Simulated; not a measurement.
# ZrSb2Te2H2Se: a short molecular-dynamics run

A trajectory of ZrSb2Te2H2Se, a stack of thin films with 16 atoms that was not relaxed first: 8 steps of 0.5 fs under a Langevin thermostat at 300 K.

Method: DFT PBE+U, plane waves, PAW, scalar-relativistic, no spin polarisation.

## Step 1: The structure to begin with

The cell holds 16 atoms (H4Sb4Se2Te4Zr2): a = 3.724 Å, b = 3.677 Å, c = 28.291 Å, α = 90.38°, β = 89.71°, γ = 118.80°.

As a file:

```cif
data_structure
_symmetry_space_group_name_H-M 'P 1'
_symmetry_Int_Tables_number 1
_cell_length_a 3.7238
_cell_length_b 3.6771
_cell_length_c 28.2907
_cell_angle_alpha 90.384
_cell_angle_beta 89.713
_cell_angle_gamma 118.799
_cell_volume 339.46
loop_
_atom_site_label
_atom_site_type_symbol
_atom_site_fract_x
_atom_site_fract_y
_atom_site_fract_z
_atom_site_occupancy
H1 H 0.30504 0.15442 0.01930 1
H2 H 0.90586 0.52879 0.09434 1
H3 H 0.60497 0.83812 0.05755 1
H4 H 0.23634 0.21940 0.13187 1
Zr1 Zr 0.94981 0.49069 0.03821 1
Zr2 Zr 0.55925 0.87267 0.11242 1
Sb1 Sb 0.32520 0.96823 0.27552 1
Sb2 Sb 0.99296 0.30812 0.69324 1
Sb3 Sb 0.31582 0.97421 0.54007 1
Sb4 Sb 0.97947 0.30897 0.95822 1
Te1 Te 0.66009 0.64579 0.34798 1
Te2 Te 0.31472 0.97285 0.76611 1
Te3 Te 0.99096 0.29365 0.46691 1
Te4 Te 0.65444 0.63742 0.88702 1
Se1 Se 0.97753 0.28570 0.19872 1
Se2 Se 0.65456 0.62994 0.61742 1
```

## Step 2: The run

File input.yaml:

```yaml
crystal:
  lattice:
    - [3.723776, 0.001454, 0.009219]
    - [-1.772641, 3.221628, -0.012265]
    - [0.071487, -0.069474, 28.290482]
  atoms:
    - { symbol: H, position: [0.305042, 0.154422, 0.019304] }
    - { symbol: H, position: [0.905859, 0.528791, 0.094342] }
    - { symbol: H, position: [0.604967, 0.838124, 0.057553] }
    - { symbol: H, position: [0.236336, 0.219403, 0.131869] }
    - { symbol: Zr, position: [0.949806, 0.49069, 0.038215] }
    - { symbol: Zr, position: [0.559246, 0.872665, 0.112418] }
    - { symbol: Sb, position: [0.325195, 0.968231, 0.275519] }
    - { symbol: Sb, position: [0.992957, 0.308121, 0.69324] }
    - { symbol: Sb, position: [0.31582, 0.974207, 0.54007] }
    - { symbol: Sb, position: [0.979465, 0.308968, 0.958223] }
    - { symbol: Te, position: [0.660088, 0.645793, 0.347985] }
    - { symbol: Te, position: [0.314721, 0.972853, 0.766107] }
    - { symbol: Te, position: [0.990961, 0.293652, 0.466913] }
    - { symbol: Te, position: [0.654441, 0.637417, 0.887017] }
    - { symbol: Se, position: [0.977527, 0.285705, 0.198716] }
    - { symbol: Se, position: [0.654559, 0.629944, 0.617421] }
kpoints:
  mp_grid: { grid: [4, 5, 1] }
magnetization:
  spin_polarized: false
scf:
  occupations: { method: fermi_dirac, width: 0.1 }
  max_iter: 80
hamiltonian:
  pseudopotentials: { kind: paw }
  xc: pbe
  hubbard: { sites: [{ species: Zr, l: d, u_eff: 20.0 }] }
basis:
  ecutwfc: 420
md:
  timestep: 0.5
  n_steps: 8
  ensemble: nvt_langevin
  temperature: 300.0
  initial_velocities: maxwell_boltzmann
  seed: 459908
```

The run is started by

```bash
$ dft run input.yaml --threads 2 --pin off --max-ram 2560MiB --backend cpu --events-out ev --progress --plain --runs-dir out
```

Output:

```text
Warning: md: disabling space-group detection — thermal motion breaks the input geometry's symmetry, so no spatial operation reduces the k-mesh or symmetrises the density; time reversal is kept, so that k and −k are solved as one point where they differ and the mesh holds both, and exact exchange and, on two spinor components, a DFT+U term hold to it where the run has them: on two components no moment then forms, and a state that bears one, which a typed moment (crystal.atoms[].spin; refused beside efield: under a hybrid functional) reaches, can lie lower, under hf by electronvolts; crystal.symmetry.detect: false (a key that needs symmetry detection or time reversal refuses this as the deck is read) with time_reversal: false beside it drops time reversal too
Warning: RAYON_NUM_THREADS=2 ignored (pool sized by the plan → 2); use --threads N
H: projections on atomic orbitals take those of the free atom 1s1, of charge +0.00 (hamiltonian.pseudopotentials.projection_atoms); the dataset's partial waves leave at most 1.2e-11 of an orbital's norm unspanned inside its sphere
Zr: projections on atomic orbitals take those of the free atom [Ar 3d10] 4s2 4p6 4d2 5s2, of charge +0.00 (hamiltonian.pseudopotentials.projection_atoms); the dataset's partial waves leave at most 4.4e-6 of an orbital's norm unspanned inside its sphere
Sb: projections on atomic orbitals take those of the free atom [Kr] 4d10 5s2 5p3, of charge +0.00 (hamiltonian.pseudopotentials.projection_atoms); the dataset's partial waves leave at most 3.6e-6 of an orbital's norm unspanned inside its sphere
Te: projections on atomic orbitals take those of the free atom [Kr] 4d10 5s2 5p4, of charge +0.00 (hamiltonian.pseudopotentials.projection_atoms); the dataset's partial waves leave at most 7.8e-6 of an orbital's norm unspanned inside its sphere
Se: projections on atomic orbitals take those of the free atom [Ar] 3d10 4s2 4p4, of charge +0.00 (hamiltonian.pseudopotentials.projection_atoms); the dataset's partial waves leave at most 2.3e-6 of an orbital's norm unspanned inside its sphere
Engine: dft, aarch64-unknown-linux-gnu
Pseudopotentials: kind: paw
Pseudopotential: H, paw, valence charge 1, recommended cutoff 420 eV (normal), H.paw
Pseudopotential: Zr, paw, valence charge 12, recommended cutoff 420 eV (normal), Zr.paw
Pseudopotential: Sb, paw, valence charge 15, recommended cutoff 420 eV (normal), Sb.paw
Pseudopotential: Te, paw, valence charge 16, recommended cutoff 420 eV (normal), Te.paw
Pseudopotential: Se, paw, valence charge 16, recommended cutoff 420 eV (normal), Se.paw
Functional definition: PBE
  parameter kappa = 0.804
  parameter beta = 0.06672455060314922
  exchange = pbe_x(kappa = kappa, mu = beta*pi^2/3)
  correlation = pbe_c(beta = beta)
Crystal: 16 atoms, lattice volume = 339.459 Å³
Basis set: ecut = 420 eV, 6651 PW (Γ), exchange–correlation on 50×50×384 points (8 copies of the dense FFT grid, shifted against one another)
Bands: 111, of which v1, the nominal top of the filled ones, is band 92 counted from 1 (91 counted from 0)
Symmetry: 1 space group operations
k-points: 11 of 20 (time reversal used)
Non-local potential: H, projectors of the file, l = 0: 2, l = 1: 1
Non-local potential: Zr, projectors of the file, l = 0: 3, l = 1: 2, l = 2: 2, l = 3: 2
Non-local potential: Sb, projectors of the file, l = 0: 2, l = 1: 2, l = 2: 2, l = 3: 2
Non-local potential: Te, projectors of the file, l = 0: 2, l = 1: 2, l = 2: 2, l = 3: 2
Non-local potential: Se, projectors of the file, l = 0: 2, l = 1: 2, l = 2: 3, l = 3: 1
PAW form: soft (Blöchl's): semilocal exchange-correlation on the pseudo side does not see the compensation charge
PAW one-centre angular grid: H, 110 points (default); XC on 64 Gauss nodes
PAW one-centre angular grid: Zr, 590 points (default); XC on 64 Gauss nodes
PAW one-centre angular grid: Sb, 590 points (default); XC on 64 Gauss nodes
PAW one-centre angular grid: Te, 590 points (default); XC on 64 Gauss nodes
PAW one-centre angular grid: Se, 590 points (default); XC on 64 Gauss nodes
Initial density: superposition of atomic densities (chi_scale 0.1, normalization cell, long waves of neutral atoms (reshape's long-wave potential 13.03 eV rms, cloud 3.13 Å wide))
Initial wavefunctions: pseudopotential atomic-orbital guess
Functional: x = pbe(κ = 0.804, μ = 0.2195149727645171), c = pbe(β = 0.06672455060314922)
SCF iter   1: F=—  HF=-73193.137088 eV  |F-HF|=—  |Δ(HF+E_count)|=         —  Δρ=7.30e-2  dr2=1.89e2  ethr=3.10e-3  ⟨swp⟩=6.3  Hψ=4657  notcnv=0  defer=1
preconditioner: auto → Kerker (q_TF=auto, 2.464 Å⁻¹)  [metal: Δε(μ)=0.040 eV  Ē_g=7.870 eV  σ=0.100 eV  W_gap=0.10  n_scr=100 (ndim 8)  ℏωp=16.6 eV  f_vac=0.008  D(μ)=9.42/eV (n_scr^D=80)]
SCF iter   2: F=—  HF=-73188.577134 eV  |F-HF|=—  |Δ(HF+E_count)|=    4.56e0  Δρ=3.99e-2  dr2=6.88e1  ethr=3.10e-3  ⟨swp⟩=3.0  Hψ=2680  notcnv=0  defer=18
SCF iter   3: F=—  HF=-73193.180055 eV  |F-HF|=—  |Δ(HF+E_count)|=    4.60e0  Δρ=3.15e-2  dr2=5.93e1  ethr=3.10e-3  ⟨swp⟩=3.5  Hψ=2729  notcnv=0  defer=34
SCF iter   4: F=—  HF=-73193.776775 eV  |F-HF|=—  |Δ(HF+E_count)|=   5.97e-1  Δρ=2.60e-2  dr2=6.99e1  ethr=3.10e-3  ⟨swp⟩=4.0  Hψ=2723  notcnv=0  defer=42
SCF iter   5: F=—  HF=-73192.839154 eV  |F-HF|=—  |Δ(HF+E_count)|=   9.38e-1  Δρ=2.10e-2  dr2=4.28e1  ethr=3.10e-3  ⟨swp⟩=2.7  Hψ=1652  notcnv=0  defer=44
SCF iter   6: F=—  HF=-73192.881370 eV  |F-HF|=—  |Δ(HF+E_count)|=   4.22e-2  Δρ=1.45e-2  dr2=3.02e1  ethr=3.10e-3  ⟨swp⟩=2.0  Hψ=1833  notcnv=0  defer=46
SCF iter   7: F=—  HF=-73192.766872 eV  |F-HF|=—  |Δ(HF+E_count)|=   1.14e-1  Δρ=1.23e-2  dr2=9.37e-1  ethr=3.10e-3  ⟨swp⟩=3.2  Hψ=1738  notcnv=0  defer=40
SCF iter   8: F=—  HF=-73192.890811 eV  |F-HF|=—  |Δ(HF+E_count)|=   1.24e-1  Δρ=8.61e-3  dr2=8.68e0  ethr=5.09e-4  ⟨swp⟩=2.3  Hψ=1690  notcnv=0  defer=45  recentre
SCF iter   9: F=—  HF=-73192.906742 eV  |F-HF|=—  |Δ(HF+E_count)|=   1.59e-2  Δρ=5.56e-3  dr2=8.39e-1  ethr=5.09e-4  ⟨swp⟩=3.1  Hψ=2265  notcnv=0  defer=45
SCF iter  10: F=—  HF=-73192.986714 eV  |F-HF|=—  |Δ(HF+E_count)|=   8.00e-2  Δρ=7.58e-3  dr2=4.05e0  ethr=4.56e-4  ⟨swp⟩=2.5  Hψ=1808  notcnv=0  defer=41  recentre
[... 60 lines left out ...]
SCF iter  71: F=—  HF=-73193.533611 eV  |F-HF|=—  |Δ(HF+E_count)|=   6.96e-2  Δρ=1.32e-3  dr2=1.02e-1  ethr=3.09e-6  ⟨swp⟩=5.0  Hψ=3067  notcnv=0  defer=31
SCF iter  72: F=—  HF=-73193.520266 eV  |F-HF|=—  |Δ(HF+E_count)|=   1.33e-2  Δρ=1.40e-3  dr2=1.12e-1  ethr=3.09e-6  ⟨swp⟩=2.9  Hψ=1764  notcnv=0  defer=32
SCF iter  73: F=—  HF=-73193.589525 eV  |F-HF|=—  |Δ(HF+E_count)|=   6.93e-2  Δρ=1.25e-3  dr2=9.41e-2  ethr=3.09e-6  ⟨swp⟩=5.0  Hψ=3009  notcnv=0  defer=32
SCF iter  74: F=—  HF=-73193.635095 eV  |F-HF|=—  |Δ(HF+E_count)|=   4.56e-2  Δρ=1.37e-3  dr2=7.15e-2  ethr=3.09e-6  ⟨swp⟩=3.6  Hψ=2659  notcnv=0  defer=32
SCF iter  75: F=—  HF=-73193.705076 eV  |F-HF|=—  |Δ(HF+E_count)|=   7.00e-2  Δρ=1.58e-3  dr2=6.71e-2  ethr=3.09e-6  ⟨swp⟩=4.6  Hψ=2939  notcnv=0  defer=31
SCF iter  76: F=—  HF=-73193.710041 eV  |F-HF|=—  |Δ(HF+E_count)|=   4.97e-3  Δρ=4.42e-3  dr2=1.04e-1  ethr=3.09e-6  ⟨swp⟩=5.2  Hψ=3854  notcnv=0  defer=32  recentre
SCF iter  77: F=—  HF=-73193.650033 eV  |F-HF|=—  |Δ(HF+E_count)|=   6.00e-2  Δρ=5.28e-3  dr2=1.34e-1  ethr=3.09e-6  ⟨swp⟩=3.8  Hψ=2720  notcnv=0  defer=33
SCF iter  78: F=—  HF=-73193.802968 eV  |F-HF|=—  |Δ(HF+E_count)|=   1.53e-1  Δρ=2.26e-3  dr2=6.19e-2  ethr=3.09e-6  ⟨swp⟩=1.0  Hψ=4668  notcnv=0
SCF iter  79: F=—  HF=-73193.655735 eV  |F-HF|=—  |Δ(HF+E_count)|=   1.47e-1  Δρ=5.10e-3  dr2=1.47e-1  ethr=3.09e-6  ⟨swp⟩=1.0  Hψ=4500  notcnv=0  recentre
SCF iter  80: F=—  HF=-73193.657009 eV  |F-HF|=—  |Δ(HF+E_count)|=   1.27e-3  Δρ=1.23e-3  dr2=7.63e-2  ethr=3.09e-6  ⟨swp⟩=1.0  Hψ=5790  notcnv=0
Occupation matrices written to <dir>
Error: did not converge after 80 iterations: dr2 = 7.63e-2 (threshold 1.00e-7), under the density mixer `msr1`, which `scf.mixing.algorithm: auto` chose by the deck's other keys (type `scf.mixing.algorithm: msr1` to keep it); raise `scf.max_iter`, which need not help a stalled SCF, or adjust the mixing (`scf.mixing`) or, under a smearing, its width (`scf.occupations.width`, in either direction: another width is another result); this run sums exchange and correlation on more points than the dense box has (`basis.xc_grid`), where a deck that converges on the dense box may not converge: try another level (where the key is left out runs that use forces, runs that use the stress, dielectric runs by a finite field, finite-displacement phonons, runs of phonons.displacement_patterns under a GGA or a meta-GGA, phonons by method: dfpt, dielectric runs by the response, runs on support functions, runs on PAW files under a meta-GGA or a hybrid on one, runs at kind: all_electron or under a hybrid on a GGA, runs under a text's formulas of a gradient, and runs on PAW files that evaluate rPW86 or Becke's exchange or LYP's correlation can take a finer level, which can go by the root key accuracy; a number is taken as typed), or, where it is served, `1`, the dense box, on which forces and the stress change with where the atoms sit on the grid; a lower level also moves a field's Born charges, by the response (dielectric, § Limitations, in the input reference) or by a finite field; under a meta-GGA, try another mixer (`scf.mixing.algorithm: anderson` or `broyden`); mind that the stability of the state on which such a run converges can go unchecked at the default of `scf.lower_state_search`; see `basis.xc_grid`, Limitations — the other mixer that `auto` picks from is left to try (`scf.mixing.algorithm: broyden`); it can need more iterations, either can converge an SCF that the other leaves open, and the two can end on different states; the input reference at `scf.mixing.algorithm` says more, and from which start to try it
```

Wall time 3.7 min (2 threads of Arm Neoverse V2, shared host); peak memory 1 GiB.

The first SCF did not converge, so no step was taken.

## Step 3: Reading the log

The SCF did not converge in 80 cycles. The density residual dr2 goes down and up again; it began at 189, its best value was 0.00569 and its last 0.0763 eV (threshold 1.0e-7). Its numbers are not properties of the system.

In the input, hamiltonian.hubbard.sites is [{species: Zr, l: d, u_eff: 20.0}]. The U is far outside the few eV that correlated shells need; it reshapes the shell's occupations.

The cure: remove the term or set a usual value.

## Step 4: Results

| quantity | value |
| --- | --- |
| outcome | not converged |

The run has to be repeated with the input mended.
